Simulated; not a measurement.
# LiTaO2: a scan of the volume

This session on LiTaO2 sets out to follow energy and moments against volume.

Computed with an electronic-structure code (DFT PBE, scalar-relativistic, plane waves, PAW, unless a step's input says otherwise).

### 1 Starting point

It takes space group R-3m (No. 166, trigonal). The conventional cell has a = 2.872 Å, b = 2.872 Å, c = 16.273 Å, α = 90.00°, β = 90.00°, γ = 120.00°. Li (site symmetry -3m) has 6 O at 2.11 Å as nearest neighbours. Ta (site symmetry -3m) has 6 O at 2.18 Å as nearest neighbours. O (site symmetry 3m) is surrounded by 3 Li at 2.11 Å and 3 Ta at 2.18 Å.

Coordinates:

```
CELL_PARAMETERS angstrom
1.43609 0.82913 5.42428
-1.43609 0.82913 5.42428
0.00000 -1.65825 5.42428
ATOMIC_POSITIONS crystal
Li 0.00000 0.00000 0.00000
Ta 0.50000 0.50000 0.50000
O 0.25336 0.25336 0.25336
O 0.74664 0.74664 0.74664
```

This cell was relaxed beforehand with the same method: volume 9.69 Å³/atom, gap on the mesh none (metal).

The structure is invented: a known structure type filled with these elements, not a reported compound.

### 2 V/V0 = 1.06, start: large parallel starting moments

Input file input.yaml:

```yaml
crystal:
  lattice:
    - [1.4642531381, 0.8453869434, 5.5306611704]
    - [-1.4642531381, 0.8453869434, 5.5306611704]
    - [0.0, -1.6907738869, 5.5306611704]
  atoms:
    - { symbol: Li, position: [0.0, 0.0, 0.0] }
    - { symbol: Ta, position: [0.5, 0.5, 0.5], spin: 2.5 }
    - { symbol: O, position: [0.2533569386, 0.2533569386, 0.2533569386] }
    - { symbol: O, position: [0.7466430614, 0.7466430614, 0.7466430614] }
basis:
  ecutwfc: 420
kpoints:
  mp_grid: { grid: [18, 18, 18] }
hamiltonian:
  xc: pbe
scf:
  occupations: { method: gaussian, width: 0.1 }
output:
  forces: true
  stress: true
  eigenvalues: true
  populations: true
magnetization:
  spin_polarized: true
```

The run is started by

```bash
$ dft run input.yaml --threads 1 --pin off --max-ram 2560MiB --backend cpu --events-out ev --progress --plain --runs-dir out
```

The log of the run, shortened:

```text
Warning: RAYON_NUM_THREADS=1 ignored (pool sized by the plan → 1); use --threads N
[...]
Pseudopotentials: kind: paw
Pseudopotential: Li, paw, valence charge 3, recommended cutoff 420 eV (normal), Li.paw
Pseudopotential: Ta, paw, valence charge 13, recommended cutoff 420 eV (normal), Ta.paw
Pseudopotential: O, paw, valence charge 6, recommended cutoff 420 eV (normal), O.paw
Functional definition: PBE
[...]
Crystal: 4 atoms, lattice volume = 41.077 Å³
Basis set: ecut = 420 eV, 793 PW (Γ), FFT grids on a1−a3, a2−a3, a3, exchange–correlation on 40×40×80 points (8 copies of the dense FFT grid, shifted against one another)
Bands: 20, of which v1, the nominal top of the filled ones, is band 14 counted from 1 (13 counted from 0)
Symmetry: 12 space group operations
Space group: R-3m (ITA 166), of the structure as read, at distance tolerance 3.5e-5 Å
Magnetic group: BNS 166.97 (UNI 1327), of the structure as read, at distance tolerance 3.5e-5 Å
k-points: 580 of 5832
[...]
Starting moments: Σ|m| = 2.5 μB on 1 of 4 sites
[...]
SCF iter   1: F=—  HF=-11275.840894 eV  |F-HF|=—  |Δ(HF+E_count)|=         —  Δρ=6.51e-2 (↑4.69e-2 ↓6.51e-2)  dr2=2.78e0  dr2_m=7.41e-1  M=0.316 μB ∫|m|=0.411 μB  β_m=0.30  ethr=3.10e-3  ⟨swp⟩=5.7  Hψ=113767  notcnv=0
[...]
spin=Collinear: Kerker preconditioning applied to the charge; magnetization (m = ρ↑ − ρ↓) channel mixes plain (no charge-response kernel on spin).
[...]
WARN: the starting moments were not kept: the SCF closed with an absolute magnetisation of 4.0e-7 μB, where they sum to 2.5 μB in size (1 site). That is at most 0.1 of that sum. Measured as dr2_m measures the in/out step, that magnetisation stands 4.0e-14 eV from none, at or under the [...]
SCF converged after 11 iterations
Magnetization: -0.0000 μB (14.0000 up, 14.0000 down)
Absolute magnetization: 0.0000 μB (∫|ρ↑−ρ↓|, with the PAW one-centre terms)
Spin contamination: 0.0000 ħ² per cell (⟨S²⟩ above its minimum at these occupations)
Per-site moments (μB) at R_I (Å): [(1.3022491096083773e-8, 0.8865927106673337), (-8.1287771008064e-8, 0.9156762370561188), (-4.473068154071717e-8, 0.8865927106673337), (-4.473068165126787e-8, 0.886592710667334)]
Free energy (F): -11275.376418 eV
[...]
E sigma→0 (E₀):  -11275.374727 eV
Entropy (-TS):   -0.003381 eV (-0.845 meV/atom)
Fermi energy:    12.864697 eV
[...]
--- Forces (eV/Å), atoms counted from 1 ---
  atom   1  Li     0.00000000    -0.00000000    -0.00000000
  atom   2  Ta     0.00000000     0.00000000    -0.00000000
  atom   3  O      0.00000000     0.00000000    -0.63208834
  atom   4  O      0.00000000    -0.00000000     0.63208834
[...]
--- Stress (GPa, compression-positive) ---
      -11.136089       0.000000       0.000000
        0.000000     -11.136089      -0.000000
        0.000000      -0.000000     -10.814246
  P = ⅓ Tr σ = -11.0288 GPa (-110.288 kbar)
--- Band table (eV; the first three rows and the last of 1160) ---
  k-point 0 ↑: bands = ["-56.1652", "-32.9363", "-22.7745", "-22.2361", "-22.2361", "-7.4147", "-6.3293", "4.6218", "7.9654", "7.9654", "8.7868", "9.6083", "9.6083", "11.7900", "13.4476", "13.4476", "15.1599", "16.8092", "16.8092", "18.4623"]
[...]
--- Löwdin populations: 4 sites ---
  site symbol       q [e]    m [muB]
     0     Li      2.2805     0.0000
     1     Ta     11.9872    -0.0000
     2      O      6.7917    -0.0000
     3      O      6.7917    -0.0000
  spilling = 0.005315 (of n_electrons = 28.000000)
```

It took 22 s on 1 thread of AMD EPYC 9R45 (Zen 5), shared host; peak memory 0.95 GiB.

Result: -2818.8437 eV/atom at zero smearing, pressure -11.03 GPa, largest force 0.632 eV/Å and no gap on the mesh. The moments have vanished. The log warns that the starting moments were lost.

### 3 V/V0 = 1.12, start: large parallel starting moments

input.yaml, as its differences from that of step 2:

```diff
@@ -2,5 +2,5 @@
   lattice:
-    - [1.4642531381, 0.8453869434, 5.5306611704]
-    - [-1.4642531381, 0.8453869434, 5.5306611704]
-    - [0.0, -1.6907738869, 5.5306611704]
+    - [1.491375082, 0.861045805, 5.6331040323]
+    - [-1.491375082, 0.861045805, 5.6331040323]
+    - [0.0, -1.7220916101, 5.6331040323]
   atoms:
```

The run is started by

```bash
$ dft run input.yaml --threads 1 --pin off --max-ram 2560MiB --backend cpu --events-out ev --progress --plain --runs-dir out
```

The log of the run, shortened:

```text
Warning: RAYON_NUM_THREADS=1 ignored (pool sized by the plan → 1); use --threads N
[...]
[... 5 set-up lines as earlier in the session ...]
[...]
Crystal: 4 atoms, lattice volume = 43.402 Å³
Basis set: ecut = 420 eV, 817 PW (Γ), FFT grids on a1−a3, a2−a3, a3, exchange–correlation on 40×40×80 points (8 copies of the dense FFT grid, shifted against one another)
Bands: 20, of which v1, the nominal top of the filled ones, is band 14 counted from 1 (13 counted from 0)
[... 2 set-up lines as earlier in the session ...]
Magnetic group: BNS 166.97 (UNI 1327), of the structure as read, at distance tolerance 3.5e-5 Å
k-points: 580 of 5832
[...]
Starting moments: Σ|m| = 2.5 μB on 1 of 4 sites
[...]
WARN: the starting moments were not kept: the SCF closed with an absolute magnetisation of 1.0e-6 μB, where they sum to 2.5 μB in size (1 site). That is at most 0.1 of that sum. Measured as dr2_m measures the in/out step, that magnetisation stands 3.3e-13 eV from none, at or under the [...]
Free energy (F): -11275.155259 eV
[...]
E sigma→0 (E₀):  -11275.153373 eV
Entropy (-TS):   -0.003771 eV (-0.943 meV/atom)
Fermi energy:    11.973470 eV
[...]
--- Forces (eV/Å), atoms counted from 1 ---
  atom   1  Li    -0.00000000     0.00000000     0.00000000
  atom   2  Ta    -0.00000000    -0.00000000     0.00000000
  atom   3  O      0.00000000     0.00000000    -1.12397468
  atom   4  O     -0.00000000    -0.00000000     1.12397468
[...]
--- Stress (GPa, compression-positive) ---
      -19.206799       0.000000       0.000000
        0.000000     -19.206799      -0.000000
        0.000000      -0.000000     -18.666158
  P = ⅓ Tr σ = -19.0266 GPa (-190.266 kbar)
--- Band table (eV; the first three rows and the last of 1160) ---
  k-point 0 ↑: bands = ["-57.1624", "-33.8434", "-23.7081", "-23.2645", "-23.2645", "-7.9400", "-7.0010", "4.0629", "7.3319", "7.3319", "8.0724", "8.8570", "8.8570", "10.9270", "12.5187", "12.5187", "13.9247", "15.6466", "15.6466", "17.3551"]
[...]
--- Löwdin populations: 4 sites ---
  site symbol       q [e]    m [muB]
     0     Li      2.2819     0.0000
     1     Ta     11.9688     0.0000
     2      O      6.7986    -0.0000
     3      O      6.7986    -0.0000
  spilling = 0.005430 (of n_electrons = 28.000000)
```

Wall time 22 s (1 thread of AMD EPYC 9R45 (Zen 5), shared host); peak memory 0.98 GiB.

Result: -2818.7883 eV/atom at zero smearing, pressure -19.03 GPa, largest force 1.124 eV/Å and no gap on the mesh. The moments have vanished. The log warns that the starting moments were lost.

### 4 V/V0 = 1.2, start: large parallel starting moments

input.yaml, as its differences from that of step 3:

```diff
@@ -2,5 +2,5 @@
   lattice:
-    - [1.491375082, 0.861045805, 5.6331040323]
-    - [-1.491375082, 0.861045805, 5.6331040323]
-    - [0.0, -1.7220916101, 5.6331040323]
+    - [1.5260705931, 0.8810772677, 5.7641531734]
+    - [-1.5260705931, 0.8810772677, 5.7641531734]
+    - [0.0, -1.7621545354, 5.7641531734]
   atoms:
```

The run is started by

```bash
$ dft run input.yaml --threads 1 --pin off --max-ram 2560MiB --backend cpu --events-out ev --progress --plain --runs-dir out
```

The log of the run, shortened:

```text
Warning: RAYON_NUM_THREADS=1 ignored (pool sized by the plan → 1); use --threads N
[...]
[... 5 set-up lines as earlier in the session ...]
[...]
Crystal: 4 atoms, lattice volume = 46.502 Å³
Basis set: ecut = 420 eV, 901 PW (Γ), FFT grids on a1−a3, a2−a3, a3, exchange–correlation on 48×48×90 points (8 copies of the dense FFT grid, shifted against one another)
Bands: 20, of which v1, the nominal top of the filled ones, is band 14 counted from 1 (13 counted from 0)
[... 1 set-up line as earlier in the session ...]
Space group: R-3m (ITA 166), of the structure as read, at distance tolerance 3.6e-5 Å
Magnetic group: BNS 166.97 (UNI 1327), of the structure as read, at distance tolerance 3.6e-5 Å
k-points: 580 of 5832
[...]
Starting moments: Σ|m| = 2.5 μB on 1 of 4 sites
[...]
WARN: the starting moments were not kept: the SCF closed with an absolute magnetisation of 3.4e-6 μB, where they sum to 2.5 μB in size (1 site). That is at most 0.1 of that sum. Measured as dr2_m measures the in/out step, that magnetisation stands 2.7e-12 eV from none, at or under the [...]
Free energy (F): -11274.711320 eV
[...]
E sigma→0 (E₀):  -11274.709172 eV
Entropy (-TS):   -0.004295 eV (-1.074 meV/atom)
Fermi energy:    10.910470 eV
[...]
--- Forces (eV/Å), atoms counted from 1 ---
  atom   1  Li    -0.00000000     0.00000000     0.00000000
  atom   2  Ta     0.00000000     0.00000000    -0.00000000
  atom   3  O      0.00000000    -0.00000000    -1.61521535
  atom   4  O      0.00000000     0.00000000     1.61521535
[...]
--- Stress (GPa, compression-positive) ---
      -26.568625       0.000000       0.000000
        0.000000     -26.568625      -0.000000
        0.000000      -0.000000     -25.824979
  P = ⅓ Tr σ = -26.3207 GPa (-263.207 kbar)
--- Band table (eV; the first three rows and the last of 1160) ---
  k-point 0 ↑: bands = ["-58.3605", "-34.9379", "-24.8424", "-24.4912", "-24.4912", "-8.5607", "-7.7802", "3.4061", "6.5802", "6.5802", "7.2299", "7.9704", "7.9704", "9.8969", "11.4092", "11.4092", "12.4840", "14.2632", "14.2632", "16.0393"]
[...]
--- Löwdin populations: 4 sites ---
  site symbol       q [e]    m [muB]
     0     Li      2.2832     0.0000
     1     Ta     11.9480     0.0000
     2      O      6.8060    -0.0000
     3      O      6.8060    -0.0000
  spilling = 0.005597 (of n_electrons = 28.000000)
```

Run time: 24 s. Hardware: 1 thread of AMD EPYC 9R45 (Zen 5), shared host; peak memory 1 GiB.

This run gives -2818.6773 eV/atom at zero smearing, pressure -26.32 GPa, largest force 1.615 eV/Å and no gap on the mesh. The moments have vanished. The log warns that the starting moments were lost.

### 5 V/V0 = 1.3, start: large parallel starting moments

input.yaml, as its differences from that of step 4:

```diff
@@ -2,5 +2,5 @@
   lattice:
-    - [1.5260705931, 0.8810772677, 5.7641531734]
-    - [-1.5260705931, 0.8810772677, 5.7641531734]
-    - [0.0, -1.7621545354, 5.7641531734]
+    - [1.5673355795, 0.9049016187, 5.9200160172]
+    - [-1.5673355795, 0.9049016187, 5.9200160172]
+    - [0.0, -1.8098032375, 5.9200160171]
   atoms:
```

The run is started by

```bash
$ dft run input.yaml --threads 1 --pin off --max-ram 2560MiB --backend cpu --events-out ev --progress --plain --runs-dir out
```

The log of the run, shortened:

```text
Warning: RAYON_NUM_THREADS=1 ignored (pool sized by the plan → 1); use --threads N
[...]
[... 5 set-up lines as earlier in the session ...]
[...]
Crystal: 4 atoms, lattice volume = 50.378 Å³
Basis set: ecut = 420 eV, 985 PW (Γ), FFT grids on a1−a3, a2−a3, a3, exchange–correlation on 48×48×90 points (8 copies of the dense FFT grid, shifted against one another)
Bands: 20, of which v1, the nominal top of the filled ones, is band 14 counted from 1 (13 counted from 0)
[... 1 set-up line as earlier in the session ...]
Space group: R-3m (ITA 166), of the structure as read, at distance tolerance 3.7e-5 Å
Magnetic group: BNS 166.97 (UNI 1327), of the structure as read, at distance tolerance 3.7e-5 Å
k-points: 580 of 5832
[...]
Starting moments: Σ|m| = 2.5 μB on 1 of 4 sites
[...]
WARN: the starting moments were not kept: the SCF closed with an absolute magnetisation of 1.0e-6 μB, where they sum to 2.5 μB in size (1 site). That is at most 0.1 of that sum. Measured as dr2_m measures the in/out step, that magnetisation stands 3.7e-13 eV from none, at or under the [...]
Free energy (F): -11274.002210 eV
[...]
E sigma→0 (E₀):  -11273.999729 eV
Entropy (-TS):   -0.004963 eV (-1.241 meV/atom)
Fermi energy:    9.748414 eV
[...]
--- Forces (eV/Å), atoms counted from 1 ---
  atom   1  Li    -0.00000000     0.00000000    -0.00000000
  atom   2  Ta    -0.00000000     0.00000000     0.00000000
  atom   3  O      0.00000000     0.00000000    -2.03910631
  atom   4  O     -0.00000000    -0.00000000     2.03910631
[...]
--- Stress (GPa, compression-positive) ---
      -32.062703       0.000000       0.000000
        0.000000     -32.062703      -0.000000
        0.000000      -0.000000     -31.195441
  P = ⅓ Tr σ = -31.7736 GPa (-317.736 kbar)
--- Band table (eV; the first three rows and the last of 1160) ---
  k-point 0 ↑: bands = ["-59.6775", "-36.1512", "-26.1035", "-25.8308", "-25.8308", "-9.2347", "-8.6079", "2.7007", "5.7643", "5.7643", "6.3215", "7.0154", "7.0154", "8.7708", "10.1954", "10.1954", "10.9530", "12.7559", "12.7559", "14.6089"]
[...]
--- Löwdin populations: 4 sites ---
  site symbol       q [e]    m [muB]
     0     Li      2.2839     0.0000
     1     Ta     11.9275     0.0000
     2      O      6.8128    -0.0000
     3      O      6.8128    -0.0000
  spilling = 0.005822 (of n_electrons = 28.000000)
```

Run time: 26 s. Hardware: 1 thread of AMD EPYC 9R45 (Zen 5), shared host; peak memory 1.1 GiB.

This run gives -2818.4999 eV/atom at zero smearing, pressure -31.77 GPa, largest force 2.039 eV/Å and no gap on the mesh. The moments have vanished. The log warns that the starting moments were lost.

### 6 What the volume changes

The cell is scaled evenly at fixed fractional positions; V0 is the volume of the base cell. Start: large parallel starting moments.

| V/V0 | energy above the lowest (meV/atom) | pressure (GPa) |
| --- | --- | --- |
| 1.06 | 0.00 | -11.0 |
| 1.12 | 55.3 | -19.0 |
| 1.20 | 166 | -26.3 |
| 1.30 | 344 | -31.8 |

### 7 What came out

| quantity | value |
| --- | --- |
| lowest point, start “large parallel starting moments” | V/V0 = 1.06 |

In words: For the start “large parallel starting moments” the lowest point lies at V/V0 = 1.06, the smallest volume tried; all points are expanded cells, and the minimum lies below them. From this start no run keeps a moment; that shows where this start leads, and other orders were not tried at these volumes. The runs treat Ta without spin-orbit coupling.
